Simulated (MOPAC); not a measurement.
# C2H3FGeO (SMILES F[C]1=C[O][GeH2]1) at PM6-D3H4X (COSMO dichloromethane)

What is the energy change on altering one bond length of C2H3FGeO at PM6-D3H4X (COSMO dichloromethane)? 

The calculation is run with MOPAC 23.2.5.

6 further runs of the same task are left out: 2 that didn't finish, 4 set aside as unsound or not needed.

**1. The molecule**

C2H3FGeO: 8 atoms, total charge 0, spin state singlet. SMILES: `F[C]1=C[O][GeH2]1`. Geometry: a GFN2-xTB relaxation, a rough one for these elements and not checked as a minimum.

Bond lengths: F1–C2 1.342 Å, C2–C3 1.333 Å, C3–O4 1.365 Å, C2–Ge5 1.959 Å, O4–Ge5 1.887 Å, C3–H6 1.078 Å, Ge5–H7 1.510 Å, Ge5–H8 1.510 Å. Some angles: F1–C2–C3 129.5°, F1–C2–Ge5 141.0°, C3–C2–Ge5 89.5°, C2–C3–O4 109.2°, C3–O4–Ge5 91.6°, C2–Ge5–O4 69.7°, C2–C3–H6 132.4°, O4–C3–H6 118.4°, C2–Ge5–H7 122.3°, C2–Ge5–H8 122.3°.

**2. The charge distribution at PM6-D3H4X (COSMO dichloromethane)**

File mol.xyz:

```xyz
8

F     -0.691840     0.481750     2.178970
C     -0.206090     0.235530     0.951990
C      1.025110     0.418320     0.474210
O      1.060550     0.029780    -0.834130
Ge    -0.764890    -0.448300    -0.796180
H      1.930180     0.797640     0.920900
H     -0.863810    -1.926030    -1.091780
H     -1.489210     0.411300    -1.803980
```

File mol.mop:

```
PM6-D3H4X BONDS ESP MULLIK EPS=8.93 1SCF ENPART THREADS=1 AUX(PRECISION=6)
mol.xyz

F    0.000000  1    0.000000  1    0.000000  1     0   0   0
C    1.342407  1    0.000000  1    0.000000  1     1   0   0
C    1.333244  1  129.535287  1    0.000000  1     2   1   0
O    1.365274  1  109.169802  1  180.125225  1     3   2   1
Ge   1.887388  1   91.587979  1  359.911958  1     4   3   2
H    1.078224  1  132.448850  1  359.976254  1     3   2   1
H    1.510248  1  107.894316  1  241.368997  1     5   4   3
H    1.509706  1  107.841203  1  118.684363  1     5   4   3
```

Started as:

```sh
obabel mol.xyz -omopin -xk "PM6-D3H4X BONDS ESP MULLIK EPS=8.93 1SCF ENPART THREADS=1 AUX(PRECISION=6)" -O mol.mop
mopac mol.mop
```

mol.out:

```text
MOPAC v23.2.5
PM6-D3H4X CALCULATION RESULTS
[...]
           Empirical Formula: C2 H3 O F Ge  =     8 atoms
      MOLECULAR POINT GROUP   :   Cs
[...]
     SCF FIELD WAS ACHIEVED
[...]
          FINAL HEAT OF FORMATION =        -42.62022 KCAL/MOL =    -178.32299 KJ/MOL
          VAN DER WAALS AREA      =        117.45 SQUARE ANGSTROMS
          DIELECTRIC ENERGY       =         -0.30920 EV
          COSMO AREA              =        117.45 SQUARE ANGSTROMS
          COSMO VOLUME            =        107.36 CUBIC ANGSTROMS
          IONIZATION POTENTIAL    =          9.456507 EV
          HOMO LUMO ENERGIES (EV) =         -9.457 -0.304
          NO. OF FILLED LEVELS    =         14
          MOLECULAR WEIGHT        =        134.6335         POINT GROUP:  Cs
[...]
                             CARTESIAN COORDINATES
   1    F        0.000000000     0.000000000     0.000000000
   2    C        1.342407000     0.000000000     0.000000000
   3    C        2.191087899     1.028241360     0.000000000
   4    O        3.471018703     0.553117914    -0.002818465
   5   Ge        2.863484219    -1.233816122    -0.001381374
   6    H        2.040732566     2.095930528    -0.000329733
   7    H        3.368913078    -1.894770442     1.258987651
   8    H        3.364868020    -1.893840806    -1.263203036
           Empirical Formula: C2 H3 O F Ge  =     8 atoms
      MOLECULAR POINT GROUP   :   Cs
[...]
              NET ATOMIC CHARGES AND DIPOLE CONTRIBUTIONS
  ATOM NO.   TYPE          CHARGE      No. of ELECS.   s-Pop       p-Pop
    1          F          -0.129305        7.1293     1.96915     5.16016
    2          C          -0.257143        4.2571     1.16582     3.09133
    3          C           0.118908        3.8811     1.10460     2.77649
    4          O          -0.613487        6.6135     1.82756     4.78592
    5         Ge           0.566293        3.4337     1.20303     2.23068
    6          H           0.180309        0.8197     0.81969
    7          H           0.067045        0.9330     0.93296
    8          H           0.067379        0.9326     0.93262
 DIPOLE           X         Y         Z       TOTAL
 POINT-CHG.     1.095    -3.806     0.001     3.961
 HYBRID        -0.214     0.479     0.001     0.525
 SUM            0.881    -3.327     0.002     3.442
[...]
 *     Error and normal termination messages reported in this calculation     *
 *                                                                            *
[...]
 * JOB ENDED NORMALLY                                                         *
[...]
```

Wall time 0.04 s (1 thread of Arm Neoverse N1, shared host).

Atomic charges (e):

```tsv
atom	program's own	Mulliken
F1	-0.129	-0.138
C2	-0.257	-0.312
C3	+0.119	+0.076
O4	-0.613	-0.648
Ge5	+0.566	+0.619
H6	+0.180	+0.241
H7	+0.067	+0.081
H8	+0.067	+0.081
```

**3. The distorted shape, same level**

mol.xyz: that of step 2 with these lines changed.

```diff
@@ -1,4 +1,4 @@
 8
-
-F     -0.691840     0.481750     2.178970
+C2H3FGeO
+F     -0.643205     0.457097     2.056120
 C     -0.206090     0.235530     0.951990
```

File mol.mop:

```
PM6-D3H4X EPS=8.93 MULLIK ESP BONDS 1SCF ENPART AUX(PRECISION=6) THREADS=1
C2H3FGeO

F    0.000000  1    0.000000  1    0.000000  1     0   0   0
C    1.208000  1    0.000000  1    0.000000  1     1   0   0
C    1.333244  1  129.535303  1    0.000000  1     2   1   0
O    1.365274  1  109.169802  1  180.125199  1     3   2   1
Ge   1.887388  1   91.587979  1  359.911958  1     4   3   2
H    1.078224  1  132.448850  1  359.976228  1     3   2   1
H    1.510248  1  107.894316  1  241.368997  1     5   4   3
H    1.509706  1  107.841203  1  118.684363  1     5   4   3
```

Started as:

```sh
obabel mol.xyz -omopin -xk "PM6-D3H4X EPS=8.93 MULLIK ESP BONDS 1SCF ENPART AUX(PRECISION=6) THREADS=1" -O mol.mop
mopac mol.mop
```

mol.out:

```text
MOPAC v23.2.5
PM6-D3H4X CALCULATION RESULTS
[...]
           Empirical Formula: C2 H3 O F Ge  =     8 atoms
      MOLECULAR POINT GROUP   :   Cs
[...]
     SCF FIELD WAS ACHIEVED
[...]
          FINAL HEAT OF FORMATION =        -35.24327 KCAL/MOL =    -147.45785 KJ/MOL
          VAN DER WAALS AREA      =        115.75 SQUARE ANGSTROMS
          DIELECTRIC ENERGY       =         -0.29768 EV
          COSMO AREA              =        115.75 SQUARE ANGSTROMS
          COSMO VOLUME            =        105.83 CUBIC ANGSTROMS
          IONIZATION POTENTIAL    =          9.247241 EV
          HOMO LUMO ENERGIES (EV) =         -9.247 -0.299
          NO. OF FILLED LEVELS    =         14
          MOLECULAR WEIGHT        =        134.6335         POINT GROUP:  Cs
[...]
                             CARTESIAN COORDINATES
   1    F        0.000000000     0.000000000     0.000000000
   2    C        1.208000000     0.000000000     0.000000000
   3    C        2.056681186     1.028241123     0.000000000
   4    O        3.336611858     0.553117318    -0.002817880
   5   Ge        2.729076875    -1.233816548    -0.001380485
   6    H        1.906326152     2.095930333    -0.000330094
   7    H        3.234505108    -1.894770644     1.258988907
   8    H        3.230460933    -1.893841736    -1.263201781
           Empirical Formula: C2 H3 O F Ge  =     8 atoms
      MOLECULAR POINT GROUP   :   Cs
[...]
              NET ATOMIC CHARGES AND DIPOLE CONTRIBUTIONS
  ATOM NO.   TYPE          CHARGE      No. of ELECS.   s-Pop       p-Pop
    1          F          -0.096256        7.0963     1.94787     5.14839
    2          C          -0.224055        4.2241     1.14268     3.08138
    3          C           0.083496        3.9165     1.10459     2.81191
    4          O          -0.616468        6.6165     1.82630     4.79016
    5         Ge           0.535565        3.4644     1.20646     2.25798
    6          H           0.180292        0.8197     0.81971
    7          H           0.068551        0.9314     0.93145
    8          H           0.068874        0.9311     0.93113
 DIPOLE           X         Y         Z       TOTAL
 POINT-CHG.     0.450    -3.835     0.001     3.861
 HYBRID        -0.193     0.438     0.001     0.479
 SUM            0.257    -3.397     0.002     3.406
[...]
 *     Error and normal termination messages reported in this calculation     *
 *                                                                            *
[...]
 * JOB ENDED NORMALLY                                                         *
[...]
```

Run time: 0.04 s. Hardware: 1 thread of Arm Neoverse N1, shared host.

Atomic charges (e):

```tsv
atom	program's own	Mulliken
F1	-0.096	-0.112
C2	-0.224	-0.275
C3	+0.083	+0.044
O4	-0.616	-0.651
Ge5	+0.536	+0.586
H6	+0.180	+0.240
H7	+0.069	+0.083
H8	+0.069	+0.084
```

**4. Outcome**

Level: PM6-D3H4X (COSMO dichloromethane).

```
                                                         quantity           value
                                       first shape: dipole moment          3.44 D
                                         first shape: HOMO energy        -9.46 eV
                                         first shape: LUMO energy        -0.30 eV
                                       first shape: HOMO–LUMO gap         9.15 eV
                                   first shape: heat of formation  -42.6 kcal/mol
                                   distorted shape: dipole moment          3.41 D
                                     distorted shape: HOMO energy        -9.25 eV
                                     distorted shape: LUMO energy        -0.30 eV
                                   distorted shape: HOMO–LUMO gap         8.95 eV
                               distorted shape: heat of formation  -35.2 kcal/mol
energy change with the F1–C2 bond shortened from 1.342 to 1.208 Å        0.320 eV
```

**Reading.** With the F1–C2 bond shortened from 1.342 to 1.208 Å the energy rises by 0.32 eV (7.4 kcal/mol). The first shape isn't relaxed at this level, so the change isn't measured from a minimum. Mulliken charges (first shape) run from -0.65 on O4 to +0.62 on Ge5.
